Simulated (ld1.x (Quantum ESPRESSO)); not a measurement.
# Pseudopotential generation for Sm: TM, PBE

Task: generate the file, and judge it by its errors in other configurations, its logarithmic derivatives, its ghosts and its cutoff.

Method: ld1.x (Quantum ESPRESSO) 7.5, PBE, scalar-relativistic.

### Step 1. The atom and the settings

Typed settings, in words:

| Quantity | Value |
| --- | --- |
| element | samarium (Sm, Z = 62) |
| type | norm-conserving Troullier–Martins (Kleinman–Bylander form) |
| frozen core | [Kr] 4d10 5s2 |
| valence charge | 14 |
| reference configuration | 4f6 5p6 5d0 6s2 6p0 |
| partial waves | 6s (bound): rc 3.75 bohr; 5p (bound): rc 2.65 bohr; 4f (bound): rc 1.00 bohr; 5d (bound, empty): rc 3.55 bohr |
| local potential | the d channel |
| core correction | not asked for |

An earlier all-electron run gives the scale for the radii.

All-electron outer shells of the reference configuration (PBE, scalar-relativistic, ld1.x):

```
shell  level (eV)  outermost node (bohr)  outermost maximum (bohr)
   4d     -128.80                   0.28                      0.59
   5s      -43.27                   0.69                      1.27
   5p      -23.23                   0.73                      1.43
   6s       -3.58                   1.70                      3.66
   4f       -2.47                      –                      0.61
   5d       -1.68                   0.84                      2.17
   6p       -1.21                   2.06                      4.94
```

### Step 2. Generation

File Sm.in:

```
 &input
   title='Sm', zed=62., rel=1, dft='PBE', iswitch=3,
   config='[Xe] 4f6 5d0 6s2 6p0',
   nld=4, rlderiv=4.05, eminld=-4.0, emaxld=5.0, deld=0.02
 /
 &inputp
   pseudotype=2, tm=.true., lloc=2,
   nlcc=.false.,
   file_pseudopw='Sm.UPF', file_wfcaegen='ae.wfc', file_wfcncgen='nc.wfc', file_beta='beta', file_chi='chi'
 /
4
6S  1  0   2.00   0.00  3.75  3.75  0.0
5P  2  1   6.00   0.00  2.65  2.65  0.0
4F  4  3   6.00   0.00  1.00  1.00  0.0
5D  3  2   0.00   0.00  3.55  3.55  0.0
 &test
   configts(1)='4f6 5p6 5d0 6s2 6p0'
 /
```

Run with:

```
$ ld1.x < Sm.in > Sm.out
```

Output in Sm.out (without the banner and most projector matrices):

```text
     Program LD1 v.7.5
     --------------------------- All-electron run ----------------------------

     Sm
     scalar relativistic calculation

     atomic number is 62.00
     dft =PBE   lsd =0 sic =0 latt =0  beta=0.20 tr2=1.0E-14
     Exchange-correlation= PBE
                           (   1   4   3   4   0   0   0)
     mesh =1259 r(mesh) =  99.27220 a.u. xmin = -7.00 dx = 0.01250
     1 Ry =  13.60569312 eV, c = 137.03599908

     n l     nl                  e(Ry)          e(Ha)          e(eV)
     1 0     1S 1( 2.00)     -3430.9348     -1715.4674    -46680.2466
     2 0     2S 1( 2.00)      -560.6449      -280.3224     -7627.9623
     2 1     2P 1( 6.00)      -500.0836      -250.0418     -6803.9843
     3 0     3S 1( 2.00)      -122.8350       -61.4175     -1671.2552
     3 1     3P 1( 6.00)      -103.9062       -51.9531     -1413.7157
     4 0     4S 1( 2.00)       -24.4078       -12.2039      -332.0844
     4 1     4P 1( 6.00)       -18.1886        -9.0943      -247.4685
     3 2     3D 1(10.00)       -78.2939       -39.1469     -1065.2424
     5 0     5S 1( 2.00)        -3.1802        -1.5901       -43.2685
     5 1     5P 1( 6.00)        -1.7074        -0.8537       -23.2302
     4 2     4D 1(10.00)        -9.4665        -4.7333      -128.7985
     4 3     4F 1( 6.00)        -0.1815        -0.0908        -2.4700
     5 2     5D 1( 0.00)        -0.1236        -0.0618        -1.6818
     6 0     6S 1( 2.00)        -0.2633        -0.1316        -3.5822
     6 1     6P 1( 0.00)        -0.0888        -0.0444        -1.2080

     final scf error:  7.8E-15 reached in  28 iterations

     Etot =  -20854.432852 Ry,  -10427.216426 Ha, -283739.013644 eV

     Ekin =   22293.799343 Ry,   11146.899671 Ha,  303322.592400 eV
     Encl =  -50769.955657 Ry,  -25384.977828 Ha, -690760.436536 eV
     Eh   =    8092.225354 Ry,    4046.112677 Ha,  110100.334842 eV
     Exc  =    -470.501892 Ry,    -235.250946 Ha,   -6401.504350 eV

     normalization and overlap integrals

     s(1S/1S) =  1.000000  <r> =   0.0227  <r2> =    0.0007  r(max) =   0.0144
     s(2S/2S) =  1.000000  <r> =   0.0970  <r2> =    0.0111  r(max) =   0.0819
     s(2P/2P) =  1.000000  <r> =   0.0855  <r2> =    0.0089  r(max) =   0.0662
     s(3S/3S) =  1.000000  <r> =   0.2549  <r2> =    0.0742  r(max) =   0.2341
     s(3P/3P) =  1.000000  <r> =   0.2533  <r2> =    0.0743  r(max) =   0.2283
     s(4S/4S) =  1.000000  <r> =   0.5791  <r2> =    0.3785  r(max) =   0.5408
     s(4P/4P) =  1.000000  <r> =   0.6132  <r2> =    0.4276  r(max) =   0.5615
     s(3D/3D) =  1.000000  <r> =   0.2310  <r2> =    0.0627  r(max) =   0.1869
     s(5S/5S) =  1.000000  <r> =   1.4099  <r2> =    2.2375  r(max) =   1.2654
     s(5P/5P) =  1.000000  <r> =   1.6611  <r2> =    3.1415  r(max) =   1.4339
     s(4D/4D) =  1.000000  <r> =   0.6707  <r2> =    0.5221  r(max) =   0.5903
     s(4F/4F) =  1.000000  <r> =   1.0194  <r2> =    1.4728  r(max) =   0.6129
     s(5D/5D) =  1.000000  <r> =   3.3473  <r2> =   14.1568  r(max) =   2.1660
     s(6S/6S) =  1.000000  <r> =   4.3206  <r2> =   21.2266  r(max) =   3.6615
     s(6P/6P) =  1.000000  <r> =   6.0658  <r2> =   42.3694  r(max) =   4.9425

     ------------------------ End of All-electron run ------------------------

     --------------------- Generating NC pseudopotential ---------------------

      Generating local pot.: lloc=2, matching radius rcloc =   3.5500

      Wfc   6S  rcut= 3.754  Using Troullier-Martins method

      Wfc   5P  rcut= 2.646  Using Troullier-Martins method

      Wfc   4F  rcut= 0.998  Using Troullier-Martins method

     ------------------- End of pseudopotential generation -------------------

     [... the all-electron block is printed once more ...]


     Computing logarithmic derivative in   4.07200
     Computing logarithmic derivative in   4.07200
     Computing the partial wave expansion
     R is outside the sphere for l=    0 j= 0.00
     R is outside the sphere for l=    1 j= 0.00
       no projector for channel:   2
     R is outside the sphere for l=    3 j= 0.00

     ---------------------- Testing the pseudopotential ----------------------

     Sm
     scalar relativistic calculation

     atomic number is 62.00   valence charge is 14.00
     dft =PBE   lsd =0 sic =0 latt =0  beta=0.20 tr2=1.0E-14
     mesh =1259 r(mesh) =  99.27220 xmin = -7.00 dx = 0.01250

     n l     nl             e AE (Ry)        e PS (Ry)    De AE-PS (Ry)
     4 3     4F   1( 6.00)       -0.18154       -0.18142       -0.00012
     2 1     5P   1( 6.00)       -1.70739       -1.70739        0.00000
     3 2     5D   1( 0.00)       -0.12361       -0.12361        0.00000
     1 0     6S   1( 2.00)       -0.26329       -0.26329        0.00000
     3 1     6P   1( 0.00)       -0.08879       -0.09002        0.00123

     eps = 9.9E-15  iter = 69

     Etot =  -20854.432852 Ry,  -10427.216426 Ha, -283739.013644 eV
     Etotps =  -119.655642 Ry,     -59.827821 Ha,   -1627.997951 eV

     Ekin =     182.288020 Ry,      91.144010 Ha,    2480.154857 eV
     Encl =    -255.701637 Ry,    -127.850818 Ha,   -3478.998001 eV
     Ehrt =     112.407134 Ry,      56.203567 Ha,    1529.376970 eV
     Ecxc =     -15.387588 Ry,      -7.693794 Ha,    -209.358803 eV
     Epseu=    -143.261571 Ry,     -71.630786 Ha,   -1949.172973 eV

     ---------------------- End of pseudopotential test ----------------------
```

Run time: 4.3 s. Hardware: 1 thread of Neoverse-V2, shared host. This counts the later configuration tests of the new file too.

Partial waves on a coarse radial grid (AE all-electron, PS pseudo):

```tsv
r (bohr)	5d AE	5d PS	4f AE	4f PS
0.188	0.1228	0.0021	0.2810	0.0960
0.375	-0.1560	0.0162	0.7969	0.7006
0.562	-0.2173	0.0510	0.9970	1.0808
0.750	-0.0831	0.1101	0.9679	0.9893
0.938	0.0972	0.1900	0.8573	0.8574
1.125	0.2560	0.2812	0.7351	0.7351
1.312	0.3771	0.3722	0.6231	0.6231
1.500	0.4616	0.4522	0.5258	0.5258
1.688	0.5152	0.5129	0.4436	0.4436
1.875	0.5450	0.5511	0.3755	0.3755
2.062	0.5580	0.5688	0.3190	0.3190
2.250	0.5591	0.5703	0.2719	0.2719
2.438	0.5521	0.5608	0.2330	0.2330
2.625	0.5401	0.5454	0.2009	0.2009
2.812	0.5248	0.5272	0.1741	0.1741
3.000	0.5075	0.5083	0.1516	0.1516
3.188	0.4893	0.4894	0.1327	0.1327
3.375	0.4708	0.4708	0.1168	0.1168
3.562	0.4521	0.4521	0.1033	0.1033
3.750	0.4334	0.4334	0.0917	0.0917
3.938	0.4146	0.4146	0.0816	0.0816
4.125	0.3960	0.3960	0.0729	0.0729
4.312	0.3776	0.3776	0.0652	0.0652
4.500	0.3593	0.3593	0.0585	0.0585
4.688	0.3412	0.3412	0.0525	0.0525
4.875	0.3237	0.3237	0.0472	0.0472
```

### Step 3. Configuration tests

File Sm.test.in:

```
 &input
   title='Sm', zed=62., rel=1, dft='PBE', iswitch=2,
   config='[Xe] 4f6 5d0 6s2 6p0'
 /
 &test
   file_pseudo='Sm.UPF', nconf=8,
   configts(1)='4f6 5p6 5d0 6s2 6p0',
   configts(2)='4f6 5p6 5d0 6s1 6p0',
   configts(3)='4f6 5p6 5d0 6s0 6p0',
   configts(4)='4f5 5p6 5d0 6s0 6p0',
   configts(5)='4f6 5p6 5d1 6s1 6p0',
   configts(6)='4f6 5p6 5d0 6s1 6p1',
   configts(7)='4f5 5p6 5d1 6s1 6p0',
   configts(8)='4f4 5p6 5d0 6s0 6p0'
 /
```

Run with:

```
$ ld1.x < Sm.test.in > Sm.test.out
```

Sm.test.out, the pseudopotential blocks, each with the warnings that came before it:

```text
     Warning: convergence not achieved
     ---------------------- Testing the pseudopotential ----------------------

     Sm
     scalar relativistic calculation

     atomic number is 62.00   valence charge is 14.00
     dft =PBE   lsd =0 sic =0 latt =0  beta=0.20 tr2=1.0E-14
     mesh =1259 r(mesh) =  99.27220 xmin = -7.00 dx = 0.01250

     n l     nl             e AE (Ry)        e PS (Ry)    De AE-PS (Ry)
     4 3     4F   1( 6.00)       -0.18154       -0.18142       -0.00012
     2 1     5P   1( 6.00)       -1.70739       -1.70739        0.00000
     3 2     5D   1( 0.00)       -0.12361       -0.12361        0.00000
     1 0     6S   1( 2.00)       -0.26329       -0.26329        0.00000
     3 1     6P   1( 0.00)       -0.08879       -0.09002        0.00123

     eps = 4.6E-13  iter =201

     Etot =  -20854.432852 Ry,  -10427.216426 Ha, -283739.013644 eV
     Etotps =  -119.655642 Ry,     -59.827821 Ha,   -1627.997951 eV

     Ekin =     182.288020 Ry,      91.144010 Ha,    2480.154858 eV
     Encl =    -255.701637 Ry,    -127.850818 Ha,   -3478.998002 eV
     Ehrt =     112.407134 Ry,      56.203567 Ha,    1529.376970 eV
     Ecxc =     -15.387588 Ry,      -7.693794 Ha,    -209.358803 eV
     Epseu=    -143.261571 Ry,     -71.630786 Ha,   -1949.172975 eV

     ---------------------- End of pseudopotential test ----------------------

     Warning: convergence not achieved
     Warning: n=4, l=3 expected 0 nodes, found 1
     ---------------------- Testing the pseudopotential ----------------------

     Sm
     [...]
     n l     nl             e AE (Ry)        e PS (Ry)    De AE-PS (Ry)
     4 3     4F   1( 6.00)       -0.62951       -0.62397       -0.00554  !
     2 1     5P   1( 6.00)       -2.15899       -2.15676       -0.00223
     3 2     5D   1( 0.00)       -0.52929       -0.52861       -0.00068
     1 0     6S   1( 1.00)       -0.61881       -0.61861       -0.00020
     3 1     6P   1( 0.00)       -0.39011       -0.39293        0.00282

     eps = 2.2E-09  iter =201

     Etot =  -20853.995804 Ry,  -10426.997902 Ha, -283733.067302 eV
     Etotps =  -119.218448 Ry,     -59.609224 Ha,   -1622.049623 eV
     dEtot_ae =       0.437048 Ry
     dEtot_ps =       0.437194 Ry,   Delta E=      -0.000146 Ry

     [...]
     ---------------------- End of pseudopotential test ----------------------

     Warning: n=1, l=0 expected 0 nodes, found 1
     Warning: n=2, l=1 expected 0 nodes, found 1
     ---------------------- Testing the pseudopotential ----------------------

     Sm
     [...]
     n l     nl             e AE (Ry)        e PS (Ry)    De AE-PS (Ry)
     4 3     4F   1( 6.00)       -1.15469       -1.13622       -0.01848  !
     2 1     5P   1( 6.00)       -2.68503       -2.67686       -0.00817  !
     3 2     5D   1( 0.00)       -1.00111       -0.99723       -0.00388
     1 0     6S   1( 0.00)       -1.01278       -1.02031        0.00753  !
     3 1     6P   1( 0.00)       -0.72086       -0.72669        0.00582  !

     eps = 3.7E-15  iter = 10

     Etot =  -20853.180749 Ry,  -10426.590375 Ha, -283721.977913 eV
     Etotps =  -118.404032 Ry,     -59.202016 Ha,   -1610.968926 eV
     dEtot_ae =       1.252103 Ry
     dEtot_ps =       1.251610 Ry,   Delta E=       0.000493 Ry

     [...]
     ---------------------- End of pseudopotential test ----------------------

     ---------------------- Testing the pseudopotential ----------------------

     Sm
     [...]
     n l     nl             e AE (Ry)        e PS (Ry)    De AE-PS (Ry)
     4 3     4F   1( 5.00)       -2.38289       -2.38774        0.00485
     2 1     5P   1( 6.00)       -3.67476       -3.67272       -0.00204
     3 2     5D   1( 0.00)       -1.79694       -1.77347       -0.02347  !
     1 0     6S   1( 0.00)       -1.61280       -2.04018        0.42737  !
     3 1     6P   1( 0.00)       -1.23667       -1.26053        0.02387  !

     eps = 7.3E-15  iter = 19

     Etot =  -20851.428368 Ry,  -10425.714184 Ha, -283698.135557 eV
     Etotps =  -116.662575 Ry,     -58.331287 Ha,   -1587.275190 eV
     dEtot_ae =       3.004484 Ry
     dEtot_ps =       2.993068 Ry,   Delta E=       0.011416 Ry

     [...]
     ---------------------- End of pseudopotential test ----------------------

     Warning: convergence not achieved
     ---------------------- Testing the pseudopotential ----------------------

     Sm
     [...]
     n l     nl             e AE (Ry)        e PS (Ry)    De AE-PS (Ry)
     4 3     4F   1( 6.00)       -0.10782       -0.10508       -0.00274
     2 1     5P   1( 6.00)       -1.63221       -1.63013       -0.00208
     3 2     5D   1( 1.00)       -0.08323       -0.08319       -0.00004
     1 0     6S   1( 1.00)       -0.23703       -0.23732        0.00030
     3 1     6P   1( 0.00)       -0.07784       -0.07852        0.00068

     eps = 3.5E-11  iter =201

     Etot =  -20854.285310 Ry,  -10427.142655 Ha, -283737.006224 eV
     Etotps =  -119.507822 Ry,     -59.753911 Ha,   -1625.986750 eV
     dEtot_ae =       0.147543 Ry
     dEtot_ps =       0.147821 Ry,   Delta E=      -0.000278 Ry

     [...]
     ---------------------- End of pseudopotential test ----------------------

     Warning: convergence not achieved
     ---------------------- Testing the pseudopotential ----------------------

     Sm
     [...]
     n l     nl             e AE (Ry)        e PS (Ry)    De AE-PS (Ry)
     4 3     4F   1( 6.00)       -0.27499       -0.26384       -0.01115  !
     2 1     5P   1( 6.00)       -1.80331       -1.79702       -0.00629  !
     3 2     5D   1( 0.00)       -0.19437       -0.19167       -0.00270
     1 0     6S   1( 1.00)       -0.31544       -0.31420       -0.00125
     3 1     6P   1( 1.00)       -0.13114       -0.13157        0.00043

     eps = 3.0E-10  iter =201

     Etot =  -20854.253460 Ry,  -10427.126730 Ha, -283736.572888 eV
     Etotps =  -119.477615 Ry,     -59.738807 Ha,   -1625.575762 eV
     dEtot_ae =       0.179392 Ry
     dEtot_ps =       0.178028 Ry,   Delta E=       0.001365 Ry

     [...]
     ---------------------- End of pseudopotential test ----------------------

     BEWARE! Errors in PS-KS equations
     Warning: n=3, l=1 expected 1 nodes, found 4
     ---------------------- Testing the pseudopotential ----------------------

     Sm
     [...]
     n l     nl             e AE (Ry)        e PS (Ry)    De AE-PS (Ry)
     4 3     4F   1( 5.00)       -1.04101       -0.34091       -0.70010  !
     2 1     5P   1( 6.00)       -2.36624       -1.66448       -0.70176  !
     3 2     5D   1( 1.00)       -0.62537       -0.00000       -0.62537  !
     1 0     6S   1( 1.00)       -0.66285       -0.17715       -0.48570  !
     3 1     6P   1( 0.00)       -0.41510       -0.41510        0.00000

     eps = 6.8E-15  iter =175

     Etot =  -20853.741612 Ry,  -10426.870806 Ha, -283729.608843 eV
     Etotps =   -12.057658 Ry,      -6.028829 Ha,    -164.052801 eV
     dEtot_ae =       0.691240 Ry
     dEtot_ps =     107.597984 Ry,   Delta E=    -106.906744 Ry

     [...]
     ---------------------- End of pseudopotential test ----------------------

     ---------------------- Testing the pseudopotential ----------------------

     Sm
     [...]
     n l     nl             e AE (Ry)        e PS (Ry)    De AE-PS (Ry)
     4 3     4F   1( 4.00)       -3.81168       -3.84255        0.03087  !
     2 1     5P   1( 6.00)       -4.77101       -4.78729        0.01628  !
     3 2     5D   1( 0.00)       -2.70649       -2.65366       -0.05284  !
     1 0     6S   1( 0.00)       -2.29057       -2.29057        0.00000
     3 1     6P   1( 0.00)       -1.83703       -1.90110        0.06407  !

     eps = 3.5E-15  iter = 16

     Etot =  -20848.342661 Ry,  -10424.171330 Ha, -283656.152366 eV
     Etotps =  -113.561337 Ry,     -56.780669 Ha,   -1545.080703 eV
     dEtot_ae =       6.090192 Ry
     dEtot_ps =       6.094305 Ry,   Delta E=      -0.004114 Ry

     [...]
     ---------------------- End of pseudopotential test ----------------------
```

1 test gave no usable energy difference (4f5 5p6 5d1 6s1 6p0).

The tests as a table, with energies relative to 4f6 5p6 5d0 6s2 6p0. A star marks tests that logged a warning.

```tsv
valence configuration	charge	ΔE all-electron (eV)	error AE − PS (meV)
4f6 5p6 5d0 6s1 6p0 *	+1	5.946	-2.0
4f6 5p6 5d0 6s0 6p0 *	+2	17.036	+6.7
4f5 5p6 5d0 6s0 6p0	+3	40.878	+155
4f6 5p6 5d1 6s1 6p0 *	0	2.007	-3.8
4f6 5p6 5d0 6s1 6p1 *	0	2.441	+19
4f4 5p6 5d0 6s0 6p0	+4	82.861	-56
```

### Step 4. Scattering by logarithmic derivatives

Taken from the files of the generation run. The phase is arctan(r·u′/u) with u = r·R, unwrapped, with energies in Ry. A pole is an energy at which the radial function vanishes at the test radius. The pseudo phase is shifted by a multiple of π to meet the all-electron one at the reference energy. Levels narrower than the energy grid can be missing from the poles. The last column is the largest difference on the grid between −1 and +1 Ry.

```tsv
channel	radius (bohr)	reference (Ry)	poles AE	poles PS	window around the reference with phases within 0.05 rad (Ry)	largest difference near zero (rad)
s	4.07	-0.26	-3.17, 0.56, 4.26	-1.19, 0.55, 3.30	-1.1 to 1.5	0.005
p	4.07	-1.71	-1.69, 1.26	-1.69, 1.16, 4.58	below 0.0	0.059
d	4.07	-0.12	0.12, 2.63	0.13, 2.72	below 0.9	0.031
f	4.07	-0.18	-0.17, 1.82, 4.76	-0.17, 1.87	below 0.7	0.083
```

Phases (rad) along the scan:

```tsv
E (Ry)	f AE	f PS	d AE	d PS
-4.00	1.453	1.453	1.447	1.447
-3.52	1.446	1.446	1.438	1.438
-3.04	1.437	1.437	1.428	1.428
-2.56	1.427	1.427	1.415	1.415
-2.08	1.413	1.413	1.397	1.397
-1.60	1.395	1.396	1.370	1.370
-1.12	1.370	1.370	1.325	1.325
-0.64	1.327	1.328	1.214	1.215
-0.16	-1.723	-1.721	-0.394	-0.394
0.32	-2.049	-2.042	-1.714	-1.709
0.80	-3.177	-3.095	-2.049	-2.018
1.28	-4.473	-4.452	-3.788	-3.603
1.76	-4.695	-4.681	-4.502	-4.471
2.24	-4.821	-4.800	-4.649	-4.634
2.72	-5.043	-4.960	-4.724	-4.712
3.20	-6.898	-5.862	-4.787	-4.774
3.68	-7.656	-7.529	-4.872	-4.853
4.16	-7.781	-7.729	-5.103	-5.045
4.64	-7.842	-7.802	-6.925	-6.713
```

### Step 5. Plane-wave convergence, by spherical Bessel functions

A separate test, outside the generator: the pseudo-atom's Hamiltonian at the reference potential is diagonalised in spherical Bessel functions j_l(qr) that vanish at 20 bohr, with q² up to the cutoff.

All-electron valence levels (Ry): 6s -0.2633, 5p -1.7074, 6p -0.0888, 4f -0.1815, 5d -0.1236. The lowest levels of each channel (Ry) by cutoff; the last column sums, over occupied levels, occupation times the distance from the level at 400 Ry. A positive value at high cutoff is not a bound level.

```tsv
cutoff (Ry)	s #1	s #2	p #1	p #2	f #1	d #1	Σ f·Δε (mRy)
8	-1.1272	-0.2631	-1.6588	-0.0834	0.0911	-0.1074	1926.5
25	-1.1855	-0.2633	-1.7074	-0.0900	0.0911	-0.1236	1634.5
50	-1.1855	-0.2633	-1.7074	-0.0900	0.0911	-0.1236	1634.2
100	-1.1855	-0.2633	-1.7074	-0.0900	0.0911	-0.1236	1634.0
180	-1.1855	-0.2633	-1.7074	-0.0900	0.0904	-0.1236	1629.7
400	-1.1855	-0.2633	-1.7074	-0.0900	-0.1812	-0.1236	0.0
```

The sum stays within 10 mRy only somewhere over 300 Ry and within 1 mRy only somewhere over 300 Ry. The sum leaves out empty levels, which can need more. Ghost test: ghost state, bound below the all-electron valence or empty levels of the same l: s at -16.1 eV.

### Step 6. Results

```
                                                quantity                                                value
               cutoffs for 10 and 1 mRy, occupied levels                          over 300 Ry and over 300 Ry
                                            bound ghosts                                       s at -16.13 eV
                            largest test error (AE − PS)  +155 meV, for 4f5 5p6 5d0 6s0 6p0 (1 test unsolved)
largest phase difference near zero energy, channels read                                            0.083 rad
```

**Reading.** A bound ghost (s) makes it unfit for use: electrons can fall into a state that the atom doesn't have. By total energies transferability is poor: the largest error is 155 meV on 40.9 eV, for 4f5 5p6 5d0 6s0 6p0. Of the tests 1 gave no usable energy difference, which is a warning in itself. By its cutoff, over 300 Ry for the looser tolerance, it is very hard. The slowest occupied level is 4f: taken alone it needs over 300 Ry to come within 1 mRy, against 15 Ry for 5p. Of the channels read, f scatters worst near zero energy, by up to 0.08 rad.
